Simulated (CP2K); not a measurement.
# GFN1-xTB run of SiHF3 (SMILES F[SiH](F)F)

What is the energy change on altering one bond length of SiHF3 at GFN1-xTB? 

Program for the calculation: CP2K 2026.2.

6 further runs of the same task are left out: 5 that didn't finish, 1 set aside as unsound or not needed.

**1. The structure to begin with**

SiHF3: 5 atoms, total charge 0, spin state singlet. SMILES: `F[SiH](F)F`. Geometry: relaxed at PBE0-D4/def2-TZVP.

Bond lengths: F1–Si2 1.573 Å, Si2–F3 1.572 Å, Si2–F4 1.573 Å, Si2–H5 1.461 Å. Angles: F1–Si2–F3 108.2°, F1–Si2–F4 108.2°, F3–Si2–F4 108.2°, F1–Si2–H5 110.7°, F3–Si2–H5 110.7°, F4–Si2–H5 110.7°.

**2. A single-point energy at GFN1-xTB**

molecule.pdb

```
HETATM    1 F    MOL A   1      -0.447  -0.082   1.491  1.00  0.00           F
HETATM    2 Si   MOL A   1       0.041   0.002  -0.002  1.00  0.00          SI
HETATM    3 F    MOL A   1      -0.597   1.281  -0.657  1.00  0.00           F
HETATM    4 F    MOL A   1      -0.496  -1.263  -0.767  1.00  0.00           F
HETATM    5 H    MOL A   1       1.499   0.062  -0.065  1.00  0.00           H
END
```

run.inp

```
&GLOBAL
  PROJECT run
  RUN_TYPE ENERGY
  PRINT_LEVEL MEDIUM
&END GLOBAL

&FORCE_EVAL
  METHOD QUICKSTEP
  &DFT
    CHARGE 0
    MULTIPLICITY 1
    &QS
      METHOD XTB
      EPS_DEFAULT 1.0E-10
      &XTB
        GFN_TYPE 1
        CHECK_ATOMIC_CHARGES F
      &END XTB
    &END QS
    &POISSON
      PERIODIC NONE
      POISSON_SOLVER ANALYTIC
    &END POISSON
    &SCF
      SCF_GUESS ATOMIC
      EPS_SCF 1.0E-06
      MAX_SCF 150
      &DIAGONALIZATION
        ALGORITHM STANDARD
      &END DIAGONALIZATION
      &MIXING
        METHOD BROYDEN_MIXING
        ALPHA 0.4
        NBUFFER 8
      &END MIXING
    &END SCF
    &PRINT
      &MOMENTS
        PERIODIC F
        REFERENCE COM
        MAX_MOMENT 1
      &END MOMENTS
      &MO ON
        ENERGIES T
        OCCUPATION_NUMBERS T
        NDIGITS 6
        &EACH
          QS_SCF 0
        &END EACH
        ADD_LAST NUMERIC
      &END MO
      &HIRSHFELD OFF
      &END HIRSHFELD
    &END PRINT
  &END DFT
  &SUBSYS
    &CELL
      ABC [angstrom] 14.1 14.5 14.3
      PERIODIC NONE
    &END CELL
    &TOPOLOGY
      COORD_FILE_NAME molecule.pdb
      COORD_FILE_FORMAT PDB
      CONN_FILE_FORMAT OFF
      &CENTER_COORDINATES
      &END CENTER_COORDINATES
    &END TOPOLOGY
  &END SUBSYS
&END FORCE_EVAL
```

On the command line:

```console
$ OMP_NUM_THREADS=1 cp2k.psmp -i run.inp > run.out 2>&1
```

The log of the run (excerpt; [...] marks lines left out):

```text
CP2K| version string:                                       CP2K version 2026.2
[...]
 GLOBAL| Method name                                                        CP2K
[...]
 GLOBAL| Run type                                                         ENERGY
[...]
                             - Atoms:                                          5
[...]
                             - Spherical basis functions:                     23
[...]
 Number of electrons:                                                         26
[...]
     1 NoMix/Diag. 0.40E+00    0.0     1.06971854       -17.8558277564 -1.79E+01
[...]
    29 Broy./Diag. 0.40E+00    0.0     0.00000072       -18.0561506822 -1.62E-06
  *** SCF run converged in    29 steps ***
[...]
 TB_DIPOLE| Moment [Debye]          1.71237070       0.07364444      -0.07635315
 TB_DIPOLE| Derivative [a.u.]       0.00000000       0.00000000       0.00000000
[...]
 ENERGY| Total FORCE_EVAL ( QS ) energy [hartree]            -18.056150682232833
[...]
```

Wall time 0.34 s (1 thread of Arm Neoverse V1, shared host).

**3. The distorted shape**

molecule.pdb

```
HETATM    1 F    MOL A   1       0.197   1.436   2.410  1.00  0.00           F
HETATM    2 Si   MOL A   1       0.685   1.520   0.917  1.00  0.00          SI
HETATM    3 F    MOL A   1       0.047   2.799   0.261  1.00  0.00           F
HETATM    4 F    MOL A   1      -0.496  -1.263  -0.767  1.00  0.00           F
HETATM    5 H    MOL A   1       2.143   1.580   0.853  1.00  0.00           H
END
```

mol.inp

```
&GLOBAL
 PROJECT_NAME mol
 RUN_TYPE ENERGY
 PRINT_LEVEL MEDIUM
&END

&FORCE_EVAL
 METHOD QUICKSTEP
 &DFT
  CHARGE 0
  MULTIPLICITY 1
  &QS
   METHOD XTB
   EPS_DEFAULT 1.0E-10
   &XTB
    GFN_TYPE 1
    CHECK_ATOMIC_CHARGES F
   &END
  &END
  &POISSON
   PERIODIC NONE
   POISSON_SOLVER ANALYTIC
  &END
  &SCF
   SCF_GUESS ATOMIC
   EPS_SCF 1.0E-06
   MAX_SCF 150
   &DIAGONALIZATION
    ALGORITHM STANDARD
   &END
   &MIXING
    METHOD BROYDEN_MIXING
    ALPHA 0.4
    NBUFFER 8
   &END
  &END
  &PRINT
   &MOMENTS
    PERIODIC F
    REFERENCE COM
    MAX_MOMENT 1
   &END
   &MO ON
    ENERGIES T
    OCCUPATION_NUMBERS T
    NDIGITS 6
    &EACH
     QS_SCF 0
    &END
    ADD_LAST NUMERIC
   &END
   &HIRSHFELD OFF
   &END
  &END
 &END
 &SUBSYS
  &CELL
   ABC [angstrom] 14.6 16.1 15.2
   PERIODIC NONE
  &END
  &TOPOLOGY
   COORD_FILE_NAME molecule.pdb
   COORD_FILE_FORMAT PDB
   CONN_FILE_FORMAT OFF
   &CENTER_COORDINATES
   &END
  &END
 &END
&END
```

On the command line:

```console
$ OMP_NUM_THREADS=1 cp2k.psmp -i mol.inp -o mol.out
```

The log of the run (excerpt; [...] marks lines left out):

```text
CP2K| version string:                                       CP2K version 2026.2
[...]
 GLOBAL| Method name                                                        CP2K
[...]
 GLOBAL| Run type                                                         ENERGY
[...]
                             - Atoms:                                          5
[...]
                             - Spherical basis functions:                     23
[...]
 Number of electrons:                                                         26
[...]
     1 NoMix/Diag. 0.40E+00    0.0     1.99827459       -17.4616819367 -1.75E+01
[...]
   120 Broy./Diag. 0.40E+00    0.0     0.00000096       -17.8423325914 -1.17E-06
  *** SCF run converged in   120 steps ***
[...]
 TB_DIPOLE| Moment [Debye]          3.99315442       5.01062130       2.90077167
 TB_DIPOLE| Derivative [a.u.]       0.00000000       0.00000000       0.00000000
[...]
 ENERGY| Total FORCE_EVAL ( QS ) energy [hartree]            -17.842332591399416
[...]
```

Wall time 0.42 s (1 thread of Arm Neoverse V1, shared host).

**4. Outcome**

Level: GFN1-xTB.

```
                                                          quantity         value
                                         first shape: total energy  -18.05615 Eh
            first shape: dipole moment (from atomic charges alone)        1.72 D
                                          first shape: HOMO energy     -13.68 eV
                                    first shape: dispersion energy  -2.17 kJ/mol
                                     distorted shape: total energy  -17.84233 Eh
        distorted shape: dipole moment (from atomic charges alone)        7.03 D
                                      distorted shape: HOMO energy     -11.08 eV
                                distorted shape: dispersion energy  -2.20 kJ/mol
energy change with the Si2–F4 bond stretched from 1.573 to 3.461 Å      5.818 eV
```

One bond (distorted shape) is far stretched, which a spin-restricted single reference describes badly. With the Si2–F4 bond stretched from 1.573 to 3.461 Å the energy rises by 5.82 eV (134 kcal/mol). The first shape isn't relaxed at this level, so the change isn't measured from a minimum. A restricted reference can't describe the breaking bond well at this length. The dipole (first shape) comes from point charges on the atoms alone, without atomic dipoles, so it is partial. The dipole (distorted shape) comes from point charges on the atoms alone, without atomic dipoles, so it is partial.
